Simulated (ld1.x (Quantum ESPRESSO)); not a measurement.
# Pseudopotential generation for Tl: TM, PBE

Do these settings give a usable potential? It is generated, then checked for transferability, scattering, ghosts and hardness.

Program: ld1.x (Quantum ESPRESSO) 7.5. Reference atom: PBE, scalar-relativistic, spherical and spin-unpolarised. All values are calculated.

**1. The design**

Typed settings, in words:

| Item | Value |
| --- | --- |
| element | thallium (Tl, Z = 81) |
| type | norm-conserving Troullier–Martins (Kleinman–Bylander form) |
| frozen core | [Xe] 4f14 |
| valence charge | 13 |
| reference configuration | 5d10 6s2 6p1 |
| partial waves | 6s (bound): rc 1.75 bohr; 6p (bound): rc 2.05 bohr; 5d (bound): rc 1.25 bohr |
| local potential | all-electron potential smoothed inside 0.95 bohr (lloc = -1) |
| core correction | not asked for |

The outer shells as boxes (Hund's rule for the drawing; the calculation is spin-unpolarised):

```
[Xe] core
4f [↑↓][↑↓][↑↓][↑↓][↑↓][↑↓][↑↓]
5d [↑↓][↑↓][↑↓][↑↓][↑↓]
6s [↑↓]
6p [↑ ][  ][  ]
```

An earlier all-electron run gives the scale for the radii.

All-electron outer shells of the reference configuration (PBE, scalar-relativistic, ld1.x):

```tsv
shell	level (eV)	outermost node (bohr)	outermost maximum (bohr)
4f	-114.03	–	0.36
5p	-76.10	0.50	0.91
5d	-15.49	0.53	1.11
6s	-9.55	1.04	2.08
6p	-2.37	1.23	2.91
```

**2. Generation**

The input, Tl.in:

```
 &input
   title='Tl', zed=81., rel=1, dft='PBE', iswitch=3,
   config='[Xe] 4f14 5d10 6s2 6p1',
   nld=3, rlderiv=2.25, eminld=-3.0, emaxld=5.0, deld=0.02
 /
 &inputp
   pseudotype=2, tm=.true., lloc=-1, rcloc=0.95,
   nlcc=.false.,
   file_pseudopw='Tl.UPF', file_wfcaegen='ae.wfc', file_wfcncgen='nc.wfc', file_beta='beta', file_chi='chi'
 /
3
6S  1  0   2.00   0.00  1.75  1.75  0.0
6P  2  1   1.00   0.00  2.05  2.05  0.0
5D  3  2  10.00   0.00  1.25  1.25  0.0
 &test
   configts(1)='5d10 6s2 6p1'
 /
```

On the command line:

```bash
$ ld1.x < Tl.in > Tl.out
```

Output in Tl.out (without the banner and most projector matrices):

```text
     Program LD1 v.7.5
     --------------------------- All-electron run ----------------------------

     Tl
     scalar relativistic calculation

     atomic number is 81.00
     dft =PBE   lsd =0 sic =0 latt =0  beta=0.20 tr2=1.0E-14
     Exchange-correlation= PBE
                           (   1   4   3   4   0   0   0)
     mesh =1281 r(mesh) = 100.03807 a.u. xmin = -7.00 dx = 0.01250
     1 Ry =  13.60569312 eV, c = 137.03599908

     n l     nl                  e(Ry)          e(Ha)          e(eV)
     1 0     1S 1( 2.00)     -6294.3326     -3147.1663    -85638.7575
     2 0     2S 1( 2.00)     -1120.6766      -560.3383    -15247.5817
     2 1     2P 1( 6.00)      -963.6756      -481.8378    -13111.4741
     3 0     3S 1( 2.00)      -267.4966      -133.7483     -3639.4772
     3 1     3P 1( 6.00)      -222.3208      -111.1604     -3024.8283
     4 0     4S 1( 2.00)       -59.7044       -29.8522      -812.3193
     4 1     4P 1( 6.00)       -44.9000       -22.4500      -610.8951
     3 2     3D 1(10.00)      -175.5770       -87.7885     -2388.8473
     5 0     5S 1( 2.00)        -9.6283        -4.8142      -131.0001
     5 1     5P 1( 6.00)        -5.5930        -2.7965       -76.0966
     4 2     4D 1(10.00)       -27.5636       -13.7818      -375.0225
     4 3     4F 1(14.00)        -8.3807        -4.1904      -114.0254
     5 2     5D 1(10.00)        -1.1382        -0.5691       -15.4857
     6 0     6S 1( 2.00)        -0.7016        -0.3508        -9.5458
     6 1     6P 1( 1.00)        -0.1742        -0.0871        -2.3703

     final scf error:  7.8E-15 reached in  26 iterations

     Etot =  -40491.900530 Ry,  -20245.950265 Ha, -550920.372580 eV

     Ekin =   45624.297902 Ry,   22812.148951 Ha,  620750.196201 eV
     Encl = -101000.877865 Ry,  -50500.438932 Ha,-1374186.949381 eV
     Eh   =   15641.308833 Ry,    7820.654417 Ha,  212810.848030 eV
     Exc  =    -756.629401 Ry,    -378.314700 Ha,  -10294.467431 eV

     normalization and overlap integrals

     s(1S/1S) =  1.000000  <r> =   0.0163  <r2> =    0.0004  r(max) =   0.0100
     s(2S/2S) =  1.000000  <r> =   0.0687  <r2> =    0.0056  r(max) =   0.0582
     s(2P/2P) =  1.000000  <r> =   0.0623  <r2> =    0.0048  r(max) =   0.0482
     s(3S/3S) =  1.000000  <r> =   0.1775  <r2> =    0.0361  r(max) =   0.1642
     s(3P/3P) =  1.000000  <r> =   0.1793  <r2> =    0.0373  r(max) =   0.1642
     s(4S/4S) =  1.000000  <r> =   0.3916  <r2> =    0.1730  r(max) =   0.3699
     s(4P/4P) =  1.000000  <r> =   0.4176  <r2> =    0.1981  r(max) =   0.3889
     s(3D/3D) =  1.000000  <r> =   0.1624  <r2> =    0.0309  r(max) =   0.1327
     s(5S/5S) =  1.000000  <r> =   0.8770  <r2> =    0.8622  r(max) =   0.8030
     s(5P/5P) =  1.000000  <r> =   1.0076  <r2> =    1.1466  r(max) =   0.9099
     s(4D/4D) =  1.000000  <r> =   0.4398  <r2> =    0.2233  r(max) =   0.3938
     s(4F/4F) =  1.000000  <r> =   0.4677  <r2> =    0.2629  r(max) =   0.3563
     s(5D/5D) =  1.000000  <r> =   1.3903  <r2> =    2.2762  r(max) =   1.1113
     s(6S/6S) =  1.000000  <r> =   2.4783  <r2> =    7.0215  r(max) =   2.0762
     s(6P/6P) =  1.000000  <r> =   3.8559  <r2> =   17.6756  r(max) =   2.9097

     ------------------------ End of All-electron run ------------------------

     --------------------- Generating NC pseudopotential ---------------------

      Generating local potential from pseudized AE potential:
      Matching radius rcloc =   0.9500

      Local pseudo, rcloc= 0.957 Estimated cut-off energy=    27.33 Ry

      Wfc   6S  rcut= 1.743  Using Troullier-Martins method

      Wfc   6P  rcut= 2.025  Using Troullier-Martins method

      Wfc   5D  rcut= 1.259  Using Troullier-Martins method

     ------------------- End of pseudopotential generation -------------------

     [... the all-electron block is printed once more ...]


     Computing logarithmic derivative in   2.25200
     Computing logarithmic derivative in   2.25200
     Computing the partial wave expansion
     R is outside the sphere for l=    0 j= 0.00
     R is outside the sphere for l=    1 j= 0.00
     R is outside the sphere for l=    2 j= 0.00

     ---------------------- Testing the pseudopotential ----------------------

     Tl
     scalar relativistic calculation

     atomic number is 81.00   valence charge is 13.00
     dft =PBE   lsd =0 sic =0 latt =0  beta=0.20 tr2=1.0E-14
     mesh =1281 r(mesh) = 100.03807 xmin = -7.00 dx = 0.01250

     n l     nl             e AE (Ry)        e PS (Ry)    De AE-PS (Ry)
     3 2     5D   1(10.00)       -1.13818       -1.13818       -0.00000
     1 0     6S   1( 2.00)       -0.70160       -0.70160       -0.00000
     2 1     6P   1( 1.00)       -0.17421       -0.17421       -0.00000

     eps = 4.0E-15  iter = 11

     Etot =  -40491.900530 Ry,  -20245.950265 Ha, -550920.372580 eV
     Etotps =  -100.170340 Ry,     -50.085170 Ha,   -1362.886909 eV

     Ekin =      63.653206 Ry,      31.826603 Ha,     866.045992 eV
     Encl =    -262.016868 Ry,    -131.008434 Ha,   -3564.921103 eV
     Ehrt =      91.134809 Ry,      45.567404 Ha,    1239.952242 eV
     Ecxc =     -13.149807 Ry,      -6.574904 Ha,    -178.912239 eV
     Epseu=      20.208320 Ry,      10.104160 Ha,     274.948198 eV

     ---------------------- End of pseudopotential test ----------------------
```

It took 1.5 s on 1 thread of Neoverse-V2, shared host. This counts the later configuration tests of the new file too.

Partial waves on a coarse radial grid (AE all-electron, PS pseudo):

```
r (bohr)    6s AE   6s PS
   0.103  -0.1160  0.0262
   0.205   0.0268  0.0518
   0.308   0.2288  0.0771
   0.410   0.0852  0.1013
   0.513  -0.1549  0.1250
   0.615  -0.3127  0.1481
   0.718  -0.3517  0.1720
   0.820  -0.2935  0.1975
   0.923  -0.1745  0.2274
   1.025  -0.0295  0.2633
   1.128   0.1211  0.3083
   1.230   0.2602  0.3632
   1.332   0.3820  0.4277
   1.435   0.4846  0.4990
   1.538   0.5664  0.5688
   1.640   0.6281  0.6282
   1.743   0.6732  0.6732
   1.845   0.7027  0.7027
   1.948   0.7199  0.7199
   2.050   0.7264  0.7264
   2.153   0.7241  0.7241
   2.255   0.7149  0.7149
   2.358   0.7001  0.7001
   2.460   0.6811  0.6811
   2.562   0.6589  0.6589
   2.665   0.6341  0.6341
```

**3. Transferability test**

The input, Tl.test.in:

```
 &input
   title='Tl', zed=81., rel=1, dft='PBE', iswitch=2,
   config='[Xe] 4f14 5d10 6s2 6p1'
 /
 &test
   file_pseudo='Tl.UPF', nconf=8,
   configts(1)='5d10 6s2 6p1',
   configts(2)='5d10 6s2 6p0',
   configts(3)='5d10 6s1 6p0',
   configts(4)='5d10 6s0 6p0',
   configts(5)='5d10 6s1 6p1',
   configts(6)='5d9 6s0 6p0',
   configts(7)='5d9 6s2 6p2',
   configts(8)='5d10 6s1 6p2'
 /
```

On the command line:

```bash
$ ld1.x < Tl.test.in > Tl.test.out
```

Tl.test.out, the pseudopotential blocks, each with the warnings that came before it:

```text
     ---------------------- Testing the pseudopotential ----------------------

     Tl
     scalar relativistic calculation

     atomic number is 81.00   valence charge is 13.00
     dft =PBE   lsd =0 sic =0 latt =0  beta=0.20 tr2=1.0E-14
     mesh =1281 r(mesh) = 100.03807 xmin = -7.00 dx = 0.01250

     n l     nl             e AE (Ry)        e PS (Ry)    De AE-PS (Ry)
     3 2     5D   1(10.00)       -1.13818       -1.13818       -0.00000
     1 0     6S   1( 2.00)       -0.70160       -0.70160       -0.00000
     2 1     6P   1( 1.00)       -0.17421       -0.17421       -0.00000

     eps = 3.9E-15  iter =  9

     Etot =  -40491.900530 Ry,  -20245.950265 Ha, -550920.372581 eV
     Etotps =  -100.170340 Ry,     -50.085170 Ha,   -1362.886902 eV

     Ekin =      63.653207 Ry,      31.826603 Ha,     866.045997 eV
     Encl =    -262.016868 Ry,    -131.008434 Ha,   -3564.921097 eV
     Ehrt =      91.134809 Ry,      45.567404 Ha,    1239.952240 eV
     Ecxc =     -13.149807 Ry,      -6.574904 Ha,    -178.912239 eV
     Epseu=      20.208320 Ry,      10.104160 Ha,     274.948197 eV

     ---------------------- End of pseudopotential test ----------------------

     ---------------------- Testing the pseudopotential ----------------------

     Tl
     [...]
     n l     nl             e AE (Ry)        e PS (Ry)    De AE-PS (Ry)
     3 2     5D   1(10.00)       -1.67244       -1.67146       -0.00097
     1 0     6S   1( 2.00)       -1.19866       -1.19855       -0.00011
     2 1     6P   1( 0.00)       -0.60196       -0.60198        0.00002

     eps = 6.0E-15  iter = 28

     Etot =  -40491.520765 Ry,  -20245.760383 Ha, -550915.205618 eV
     Etotps =   -99.790441 Ry,     -49.895220 Ha,   -1357.718111 eV
     dEtot_ae =       0.379765 Ry
     dEtot_ps =       0.379899 Ry,   Delta E=      -0.000134 Ry

     [...]
     ---------------------- End of pseudopotential test ----------------------

     ---------------------- Testing the pseudopotential ----------------------

     Tl
     [...]
     n l     nl             e AE (Ry)        e PS (Ry)    De AE-PS (Ry)
     3 2     5D   1(10.00)       -2.43702       -2.43419       -0.00283
     1 0     6S   1( 1.00)       -1.86485       -1.86324       -0.00161
     2 1     6P   1( 0.00)       -1.17805       -1.17901        0.00096

     eps = 9.2E-15  iter = 18

     Etot =  -40489.993497 Ry,  -20244.996748 Ha, -550894.426070 eV
     Etotps =   -98.263294 Ry,     -49.131647 Ha,   -1336.940221 eV
     dEtot_ae =       1.907033 Ry
     dEtot_ps =       1.907046 Ry,   Delta E=      -0.000013 Ry

     [...]
     ---------------------- End of pseudopotential test ----------------------

     Warning: n=2, l=1 expected 0 nodes, found 1
     ---------------------- Testing the pseudopotential ----------------------

     Tl
     [...]
     n l     nl             e AE (Ry)        e PS (Ry)    De AE-PS (Ry)
     3 2     5D   1(10.00)       -3.25725       -3.24970       -0.00756  !
     1 0     6S   1( 0.00)       -2.57367       -2.56738       -0.00629  !
     2 1     6P   1( 0.00)       -1.80271       -1.97248        0.16977  !

     eps = 1.7E-15  iter =  9

     Etot =  -40487.778213 Ry,  -20243.889107 Ha, -550864.285603 eV
     Etotps =   -96.050811 Ry,     -48.025406 Ha,   -1306.837863 eV
     dEtot_ae =       4.122317 Ry
     dEtot_ps =       4.119528 Ry,   Delta E=       0.002788 Ry

     [...]
     ---------------------- End of pseudopotential test ----------------------

     ---------------------- Testing the pseudopotential ----------------------

     Tl
     [...]
     n l     nl             e AE (Ry)        e PS (Ry)    De AE-PS (Ry)
     3 2     5D   1(10.00)       -1.80546       -1.80222       -0.00325
     1 0     6S   1( 1.00)       -1.29043       -1.28863       -0.00181
     2 1     6P   1( 1.00)       -0.66987       -0.66938       -0.00049

     eps = 6.4E-15  iter = 30

     Etot =  -40490.912387 Ry,  -20245.456194 Ha, -550906.928209 eV
     Etotps =   -99.182573 Ry,     -49.591286 Ha,   -1349.447649 eV
     dEtot_ae =       0.988143 Ry
     dEtot_ps =       0.987767 Ry,   Delta E=       0.000376 Ry

     [...]
     ---------------------- End of pseudopotential test ----------------------

     ---------------------- Testing the pseudopotential ----------------------

     Tl
     [...]
     n l     nl             e AE (Ry)        e PS (Ry)    De AE-PS (Ry)
     3 2     5D   1( 9.00)       -4.36961       -4.36709       -0.00253
     1 0     6S   1( 0.00)       -3.44713       -3.43232       -0.01481  !
     2 1     6P   1( 0.00)       -2.56479       -2.56479        0.00000

     eps = 7.9E-15  iter =  7

     Etot =  -40483.971824 Ry,  -20241.985912 Ha, -550812.497041 eV
     Etotps =   -92.248592 Ry,     -46.124296 Ha,   -1255.106035 eV
     dEtot_ae =       7.928706 Ry
     dEtot_ps =       7.921748 Ry,   Delta E=       0.006958 Ry

     [...]
     ---------------------- End of pseudopotential test ----------------------

     ---------------------- Testing the pseudopotential ----------------------

     Tl
     [...]
     n l     nl             e AE (Ry)        e PS (Ry)    De AE-PS (Ry)
     3 2     5D   1( 9.00)       -1.45471       -1.45860        0.00388
     1 0     6S   1( 2.00)       -0.85872       -0.85468       -0.00403
     2 1     6P   1( 2.00)       -0.25632       -0.25496       -0.00136

     eps = 6.7E-15  iter = 24

     Etot =  -40490.818955 Ry,  -20245.409477 Ha, -550905.656997 eV
     Etotps =   -99.085330 Ry,     -49.542665 Ha,   -1348.124588 eV
     dEtot_ae =       1.081575 Ry
     dEtot_ps =       1.085010 Ry,   Delta E=      -0.003435 Ry

     [...]
     ---------------------- End of pseudopotential test ----------------------

     ---------------------- Testing the pseudopotential ----------------------

     Tl
     [...]
     n l     nl             e AE (Ry)        e PS (Ry)    De AE-PS (Ry)
     3 2     5D   1(10.00)       -1.27309       -1.27192       -0.00117
     1 0     6S   1( 1.00)       -0.79315       -0.79219       -0.00096
     2 1     6P   1( 2.00)       -0.23323       -0.23295       -0.00028

     eps = 4.7E-15  iter = 32

     Etot =  -40491.356445 Ry,  -20245.678222 Ha, -550912.969924 eV
     Etotps =   -99.626387 Ry,     -49.813194 Ha,   -1355.486049 eV
     dEtot_ae =       0.544085 Ry
     dEtot_ps =       0.543953 Ry,   Delta E=       0.000133 Ry

     [...]
     ---------------------- End of pseudopotential test ----------------------
```

Energies count from the reference configuration 5d10 6s2 6p1; the error is all-electron less pseudo. A star marks tests that logged a warning.

```tsv
valence configuration	charge	ΔE all-electron (eV)	error AE − PS (meV)
5d10 6s2 6p0	+1	5.167	-1.8
5d10 6s1 6p0	+2	25.947	-0.2
5d10 6s0 6p0 *	+3	56.087	+38
5d10 6s1 6p1	+1	13.444	+5.1
5d9 6s0 6p0	+4	107.876	+95
5d9 6s2 6p2	0	14.716	-47
5d10 6s1 6p2	0	7.403	+1.8
```

**4. Logarithmic derivatives**

Taken from the files of the generation run. The phase is arctan(r·u′/u) with u = r·R, unwrapped, with energies in Ry. A pole is an energy at which the radial function vanishes at the test radius. The pseudo phase is shifted by a multiple of π to meet the all-electron one at the reference energy. Levels narrower than the energy grid can be missing from the poles. The last column is the largest difference on the grid between −1 and +1 Ry.

```tsv
channel	radius (bohr)	reference (Ry)	poles AE	poles PS	window around the reference with phases within 0.05 rad (Ry)	largest difference near zero (rad)
s	2.25	-0.70	2.36	2.43	above -2.7	0.005
p	2.25	-0.17	4.68	1.75	below 0.4	0.190
d	2.25	-1.14	-0.66	-0.66	below 2.8	0.002
```

Phases (rad) along the scan:

```csv
E (Ry),p AE,p PS,d AE,d PS
-3.00,1.300,1.282,1.270,1.270
-2.52,1.269,1.253,1.213,1.213
-2.04,1.230,1.215,1.089,1.088
-1.56,1.175,1.163,0.539,0.538
-1.08,1.095,1.086,-1.256,-1.256
-0.60,0.963,0.959,-1.590,-1.591
-0.12,0.720,0.720,-1.700,-1.701
0.36,0.230,0.190,-1.770,-1.771
0.84,-0.478,-0.667,-1.833,-1.835
1.32,-0.960,-1.242,-1.904,-1.908
1.80,-1.200,-1.612,-2.001,-2.009
2.28,-1.331,-2.250,-2.154,-2.172
2.76,-1.412,-3.767,-2.441,-2.487
3.24,-1.468,-4.266,-3.008,-3.111
3.72,-1.510,-4.432,-3.713,-3.808
4.20,-1.543,-4.518,-4.132,-4.189
4.68,-1.571,-4.573,-4.340,-4.377
```

**5. Cutoff and ghost test in a Bessel basis**

A separate test, outside the generator: the pseudo-atom's Hamiltonian at the reference potential is diagonalised in spherical Bessel functions j_l(qr) that vanish at 20 bohr, with q² up to the cutoff.

All-electron valence levels (Ry): 6s -0.7016, 6p -0.1742, 5d -1.1382. The lowest levels of each channel (Ry) by cutoff; the last column sums, over occupied levels, occupation times the distance from the level at 400 Ry. A positive value at high cutoff is not a bound level.

```csv
cutoff (Ry),s #1,s #2,s #3,p #1,p #2,d #1,f #1,Σ f·Δε (mRy)
8,-3.5900,-0.6414,-0.0318,-0.1827,0.0228,-0.0843,0.0972,10667.2
18,-17.8130,-0.6885,-0.0328,-2.5107,-0.1588,-0.7645,0.0972,3778.6
35,-27.2886,-0.7004,-0.0332,-10.0425,-0.1739,-1.1157,0.0972,227.5
50,-30.4036,-0.7010,-0.0356,-12.5775,-0.1741,-1.1366,0.0972,16.8
80,-32.2937,-1.8615,-0.7014,-14.9592,-0.1742,-1.1376,0.0972,6.1
100,-32.6734,-2.5424,-0.7015,-15.4037,-0.1742,-1.1381,0.0972,0.8
120,-32.7739,-2.8505,-0.7016,-15.5514,-0.1742,-1.1381,0.0972,0.4
400,-32.8253,-3.0439,-0.7016,-15.6378,-0.1742,-1.1382,0.0972,0.0
```

The sum stays within 10 mRy from 80 Ry and within 1 mRy from 100 Ry. The sum leaves out empty levels, which can need more. Ghost test: ghost states, bound below the all-electron valence or empty levels of the same l: s at -446.6 eV, p at -212.8 eV, s at -41.4 eV.

**6. Summary of results**

| quantity | value |
| --- | --- |
| cutoffs for 10 and 1 mRy, occupied levels | 80 Ry and 100 Ry |
| bound ghosts | s at -446.61 eV, p at -212.76 eV, s at -41.41 eV |
| largest test error (AE − PS) | +95 meV, for 5d9 6s0 6p0 |
| largest phase difference near zero energy, channels read | 0.190 rad |

In words: It has a bound ghost (s, p), a state that the atom doesn't have, and that rules the file out. By total energies transferability is fair: the largest error is 95 meV on 107.9 eV, for 5d9 6s0 6p0. That test lies far up in energy; among those under 40 eV, nearer to bonding, the largest error is 47 meV. It counts as hard, with 80 Ry needed at the looser tolerance. Of the channels read, p scatters worst near zero energy, by up to 0.19 rad. In the p channel the atom's pole at 4.68 Ry sits lower, at 1.75 Ry, in the pseudo curve. These are tests on the free atom; a crystal test is still owed.
